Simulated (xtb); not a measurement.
**ZnSiHClF2 (SMILES F[SiH](F)[Zn][Cl]) at GFN1-xTB**

Aim: a structure relaxation of ZnSiHClF2. 

Program for the calculation: xtb 6.7.1 later snapshot.

2 further runs of the same task are left out: 2 set aside as unsound or not needed.

### Step 1. The system as given

The species is ZnSiHClF2 (6 atoms), meant as a singlet with charge 0. As SMILES, `F[SiH](F)[Zn][Cl]`. All atoms were displaced at random from a relaxed shape. The run starts from this shape.

Bond lengths: F1–Si2 1.565 Å, Si2–F3 1.595 Å, Si2–Zn4 2.368 Å, Zn4–Cl5 2.147 Å, Si2–H6 1.395 Å. Angles: F1–Si2–F3 96.5°, F1–Si2–Zn4 115.0°, F3–Si2–Zn4 110.8°, Si2–Zn4–Cl5 151.1°, F1–Si2–H6 104.6°, F3–Si2–H6 103.9°, Zn4–Si2–H6 122.4°.

### Step 2. A geometry optimisation at GFN1-xTB

input.inp reads:

```
$opt
   hessian=swart
$end
```

coord reads:

```
$coord
      0.329322571739     -3.699743601315      1.278966641147  f
      0.591805530449     -0.760936018603      1.082794172149  si
     -0.740678154547     -0.122340869308      3.709778047037  f
     -1.628830535860      1.112198310648     -2.321736413976  zn
     -1.869052520822      3.794248804807     -5.356863337260  cl
      3.146393997502     -0.289506042293      1.534759969376  h
$end
```

The run is started by

```
$ xtb coord -I input.inp --opt normal --chrg 0 --gfn 1 > xtb.out 2> xtb.err
```

Output:

```text
* xtb version 6.7.1
[...]
          :  # basis functions                  34          :
[...]
          :  # electrons                        28          :
[...]
          :  Hamiltonian                  GFN1-xTB          :
[...]
          :  net charge                          0          :
          :  unpaired electrons                  0          :
[...]
   *** convergence criteria satisfied after 10 iterations ***
[...]
   *** GEOMETRY OPTIMIZATION CONVERGED AFTER 17 ITERATIONS ***
[...]
   *** convergence criteria satisfied after 3 iterations ***
[...]
         ::                     SUMMARY                     ::
         :::::::::::::::::::::::::::::::::::::::::::::::::::::
         :: total energy             -17.948904382271 Eh    ::
         :: gradient norm              0.000909771676 Eh/a0 ::
         :: HOMO-LUMO gap              4.554278300852 eV    ::
         ::.................................................::
         :: SCC energy               -17.991501881337 Eh    ::
         :: -> electrostatic           0.031946555379 Eh    ::
         :: repulsion energy           0.044425349211 Eh    ::
         :: dispersion energy         -0.001827850144 Eh    ::
         :: halogen bond corr.         0.000000000000 Eh    ::
         :: add. restraining           0.000000000000 Eh    ::
         :: total charge               0.000000000000 e     ::
         :::::::::::::::::::::::::::::::::::::::::::::::::::::
[...]
        14        2.0000           -0.4248678             -11.5612 (HOMO)
        15                         -0.2575011              -7.0070 (LUMO)
[...]
     #   Z sym  total        # sym  WBO       # sym  WBO       # sym  WBO
 ---------------------------------------------------------------------------
     1   9      1.327 --     2      1.271
     2  14      4.364 --     3      1.271     1      1.271     6      0.876
                             4      0.842     5      0.104
     3   9      1.327 --     2      1.271
     4  30      1.859 --     5      0.893     2      0.842
     5  17      0.997 --     4      0.893     2      0.104
     6   1      0.974 --     2      0.876
 ---------------------------------------------------------------------------
[...]
          | TOTAL ENERGY              -17.948904382271 Eh   |
          | GRADIENT NORM               0.000909771676 Eh/α |
          | HOMO-LUMO GAP               4.554278300852 eV   |
           -------------------------------------------------
[...]
```

Standard error:

```text
normal termination of xtb
```

It took 0.1 s on 1 thread of Arm Neoverse V1, shared host.

Step by step:

| step | energy from the first frame kept (eV) |
| --- | --- |
| 0 | 0.0000 |
| 1 | -0.0618 |
| 2 | -0.1169 |
| 3 | -0.1257 |
| 4 | -0.1319 |
| 5 | -0.1353 |
| 6 | -0.1382 |
| 7 | -0.1402 |
| 8 | -0.1424 |
| 9 | -0.1443 |
| 10 | -0.1455 |
| 11 | -0.1462 |
| 12 | -0.1468 |
| 13 | -0.1472 |
| 14 | -0.1475 |
| 15 | -0.1477 |
| 16 | -0.1477 |

After the run. Bond lengths: F1–Si2 1.592 Å, Si2–F3 1.591 Å, Si2–Zn4 2.368 Å, Zn4–Cl5 2.157 Å, Si2–H6 1.454 Å. Angles: F1–Si2–F3 106.9°, F1–Si2–Zn4 109.7°, F3–Si2–Zn4 109.5°, Si2–Zn4–Cl5 172.1°, F1–Si2–H6 103.6°, F3–Si2–H6 103.5°, Zn4–Si2–H6 122.6°.

### Step 3. Summary of results

Level: GFN1-xTB.

| quantity | value |
| --- | --- |
| total energy at the end | -17.94890 Eh |
| dipole moment | 2.82 D |
| HOMO energy | -11.56 eV |
| LUMO energy | -7.01 eV |
| HOMO–LUMO gap | 4.55 eV |
| dispersion energy | -4.80 kJ/mol |

What this shows: At the final geometry: Bond lengths: F1–Si2 1.592 Å, Si2–F3 1.591 Å, Si2–Zn4 2.368 Å, Zn4–Cl5 2.157 Å, Si2–H6 1.454 Å. Angles: F1–Si2–F3 106.9°, F1–Si2–Zn4 109.7°, F3–Si2–Zn4 109.5°, Si2–Zn4–Cl5 172.1°, F1–Si2–H6 103.6°, F3–Si2–H6 103.5°, Zn4–Si2–H6 122.6°. The optimisation took 17 steps and changed the energy by -0.148 eV.
